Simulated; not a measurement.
# BClGeH4: harmonic frequencies at the relaxed geometry, by script

At which frequencies does BClGeH4 vibrate? Wanted for BClGeH4: harmonic frequencies at the relaxed geometry. SMILES: [BH2][GeH2][Cl].

Program: an electronic-structure code through its Python package. Level of theory: PBE0/def2-SVP. These are calculated values, not measurements.

## Step 1: Starting point

Bond lengths: B1–Ge2 1.967 Å, Ge2–Cl3 2.156 Å, B1–H4 1.123 Å, B1–H5 1.239 Å, Ge2–H6 1.545 Å, Ge2–H7 1.564 Å. Angles: B1–Ge2–Cl3 109.6°, B1–Ge2–H6 109.9°, B1–Ge2–H7 109.1°, Cl3–Ge2–H6 109.1°, Cl3–Ge2–H7 109.2°, H6–Ge2–H7 110.0°, Ge2–B1–H4 122.1°, Ge2–B1–H5 120.5°, H4–B1–H5 117.5°.

No structure file is read: the coordinates are typed or built in the script.

## Step 2: The code

Contents of freq_bclgeh4.py:

```python
# -*- coding: utf-8 -*-
"""Vibrations and zero-point energy of BClGeH4."""

import dft as az
import numpy as np

GEOMETRY = """
B    -0.98230   -0.08900   -0.68650
Ge    0.61070   -0.11430    0.46720
Cl    1.57590    1.81290    0.40810
H    -1.64180   -0.98900   -0.81150
H    -1.30570    0.94390   -1.28870
H     0.20060   -0.42980    1.92270
H     1.60390   -1.20280   -0.05710
"""

mol = az.Crystal.molecule()
for line in GEOMETRY.strip().splitlines():
    symbol, *xyz = line.split()
    mol = mol.atom(symbol, [float(v) for v in xyz])

model = (
    mol.calculation()
    .basis(gaussian="def2-SVP")
    .functional("pbe0")
)
symbols = [site.symbol for site in mol.cartesian_sites]
start = np.array([site.position_ang for site in mol.cartesian_sites], dtype=float)
data = model.relax(force_tolerance=0.003).run().report
end = np.array(data["positions_ang"])

print("final positions (A) and the move of each atom")
for symbol, xyz, old in zip(symbols, end, start):
    print(f"{symbol:2s} {xyz[0]:10.5f} {xyz[1]:10.5f} {xyz[2]:10.5f}   {np.linalg.norm(xyz - old):7.4f}")

# frequencies need a stationary point, so they are taken at the relaxed geometry
minimum = az.Crystal.molecule()
for symbol, place in zip(symbols, end):
    minimum = minimum.atom(symbol, place.tolist())
vibrating = (
    minimum.calculation()
    .basis(gaussian="def2-SVP")
    .functional("pbe0")
    .phonons(temperatures=(100, 500, 100))
)
vib = vibrating.run().report["vibrations"]
sums = vib["harmonic_sums"]
modes = [m["omega_inv_cm"] for m in sums["modes_at_gamma"] if m["rigid_motion"] == "no"]
print("frequencies (1/cm):", " ".join(f"{w:.0f}" for w in modes))
print("imaginary modes:", sum(w < 0 for w in modes), " zero-point energy:", round(sums["zero_point_energy_ev"], 4), "eV")
print("T (K)   F_vib (eV)   S_vib (meV/K)   C_vib (meV/K)")
for row in zip(sums["temperatures_k"], sums["vibrational_free_energy_ev"], vib["entropy_ev_per_k"], vib["heat_capacity_ev_per_k"]):
    print(f"{row[0]:6.1f} {row[1]:11.4f} {1000 * row[2]:13.4f} {1000 * row[3]:15.4f}")
```

## Step 3: The input behind the calls

The package turns the script's settings into the engine's input (first run):

```yaml
crystal:
  periodic: [false, false, false]
  atoms:
    - { symbol: B, position_ang: [-0.9823, -0.089, -0.6865] }
    - { symbol: Ge, position_ang: [0.6107, -0.1143, 0.4672] }
    - { symbol: Cl, position_ang: [1.5759, 1.8129, 0.4081] }
    - { symbol: H, position_ang: [-1.6418, -0.989, -0.8115] }
    - { symbol: H, position_ang: [-1.3057, 0.9439, -1.2887] }
    - { symbol: H, position_ang: [0.2006, -0.4298, 1.9227] }
    - { symbol: H, position_ang: [1.6039, -1.2028, -0.0571] }
basis:
  gaussian:
    orbitals: def2-SVP
hamiltonian:
  xc: pbe0
relax:
  f_tol: 0.003
```

## Step 4: The run

Started as:

```bash
$ python freq_bclgeh4.py
```

Output:

```text
final positions (A) and the move of each atom
B    -1.04564   -0.05433   -0.73703    0.0881
Ge    0.61861   -0.11844    0.46664    0.0089
Cl    1.66337    1.79323    0.47307    0.1107
H    -1.71834   -1.05194   -0.84391    0.1043
H    -1.36663    0.94234   -1.33255    0.0751
H     0.26324   -0.41492    1.93740    0.0660
H     1.64668   -1.16405   -0.00942    0.0749
frequencies (1/cm): 111 145 336 415 565 607 651 779 855 908 1145 2142 2145 2598 2713
imaginary modes: 0  zero-point energy: 0.9991 eV
T (K)   F_vib (eV)   S_vib (meV/K)   C_vib (meV/K)
 100.0      0.9959        0.0973          0.1583
 200.0      0.9780        0.2633          0.3460
 300.0      0.9429        0.4380          0.5204
 400.0      0.8906        0.6064          0.6497
 500.0      0.8221        0.7621          0.7454
```

Wall time 2 min (1 thread of Arm Neoverse V1, shared host); peak memory 0.25 GiB.

## Step 5: Inputs of later runs

The engine's inputs for the other runs:

Run 2, against run 1:

```diff
@@ -4,7 +4,7 @@
-    - { symbol: B, position_ang: [-0.9823, -0.089, -0.6865] }
-    - { symbol: Ge, position_ang: [0.6107, -0.1143, 0.4672] }
-    - { symbol: Cl, position_ang: [1.5759, 1.8129, 0.4081] }
-    - { symbol: H, position_ang: [-1.6418, -0.989, -0.8115] }
-    - { symbol: H, position_ang: [-1.3057, 0.9439, -1.2887] }
-    - { symbol: H, position_ang: [0.2006, -0.4298, 1.9227] }
-    - { symbol: H, position_ang: [1.6039, -1.2028, -0.0571] }
+    - { symbol: B, position_ang: [-1.0456447440354761, -0.0543281813062302, -0.7370326223724497] }
+    - { symbol: Ge, position_ang: [0.6186121549842643, -0.11843813586486156, 0.4666440414676793] }
+    - { symbol: Cl, position_ang: [1.6633746044011186, 1.793230471370804, 0.4730655155285922] }
+    - { symbol: H, position_ang: [-1.7183418087602131, -1.0519383745601705, -0.8439101921954388] }
+    - { symbol: H, position_ang: [-1.3666251356063326, 0.9423425228773682, -1.3325510218197008] }
+    - { symbol: H, position_ang: [0.2632419489648301, -0.41491717155450725, 1.937404908488762] }
+    - { symbol: H, position_ang: [1.6466829800518092, -1.164051130962403, -0.00942062909744416] }
@@ -16,2 +16,5 @@
-relax:
-  f_tol: 0.003
+phonons:
+  temperatures:
+    t_min: 100.0
+    t_max: 500.0
+    t_step: 100.0
```

## Step 6: The engine's runs

One row for each of the 2 runs:

```
run  kind of run  energy from run 1 (eV)  SCF cycles in all  CPU time (s)
  1   relaxation                  0.0000                 60            25
  2      phonons                  0.0000                263            95
```

## Step 7: The relaxation of run 1, step by step

Step by step:

| step | E - E(step 1) (eV) | largest force component (eV/Å) |
| --- | --- | --- |
| 1 | 0.0000 | 2.7360 |
| 2 | -0.1796 | 0.6581 |
| 3 | -0.1950 | 0.2847 |
| 4 | -0.2036 | 0.0253 |
| 5 | -0.2038 | 0.0057 |
| 6 | -0.2039 | 0.0029 |

Step 1 is the start.

Before: Bond lengths: B1–Ge2 1.967 Å, Ge2–Cl3 2.156 Å, B1–H4 1.123 Å, B1–H5 1.239 Å, Ge2–H6 1.545 Å, Ge2–H7 1.564 Å. Angles: B1–Ge2–Cl3 109.6°, B1–Ge2–H6 109.9°, B1–Ge2–H7 109.1°, Cl3–Ge2–H6 109.1°, Cl3–Ge2–H7 109.2°, H6–Ge2–H7 110.0°, Ge2–B1–H4 122.1°, Ge2–B1–H5 120.5°, H4–B1–H5 117.5°.

After: Bond lengths: B1–Ge2 2.055 Å, Ge2–Cl3 2.179 Å, B1–H4 1.208 Å, B1–H5 1.205 Å, Ge2–H6 1.542 Å, Ge2–H7 1.542 Å. Angles: B1–Ge2–Cl3 111.3°, B1–Ge2–H6 112.2°, B1–Ge2–H7 112.4°, Cl3–Ge2–H6 106.0°, Cl3–Ge2–H7 106.0°, H6–Ge2–H7 108.5°, Ge2–B1–H4 118.5°, Ge2–B1–H5 122.1°, H4–B1–H5 119.4°.

## Step 8: Harmonic frequencies

Frequencies (cm⁻¹; negative: imaginary): 111, 145, 336, 415, 565, 607, 651, 779, 855, 908, 1145, 2142, 2145, 2598, 2713.

## Step 9: Outcome

| quantity | value |
| --- | --- |
| runs compared | 2 |
| moves of the relaxation of run 1 | 5 |
| energy gained in run 1 | 0.204 eV |
| last largest force component of run 1 | 0.0029 eV/Å |
| highest frequency | 2713 cm⁻¹ |
| imaginary modes | 0 |
| zero-point energy | 0.999 eV |

**Reading.** Run 1: After 5 moves the largest shift is 0.111 Å, of atom 3 (Cl). All frequencies are real, so the geometry is a minimum. The values are harmonic; measured fundamentals also hold anharmonic shifts, mostly downward for stretches. The frequencies are harmonic and unscaled, in a modest basis.
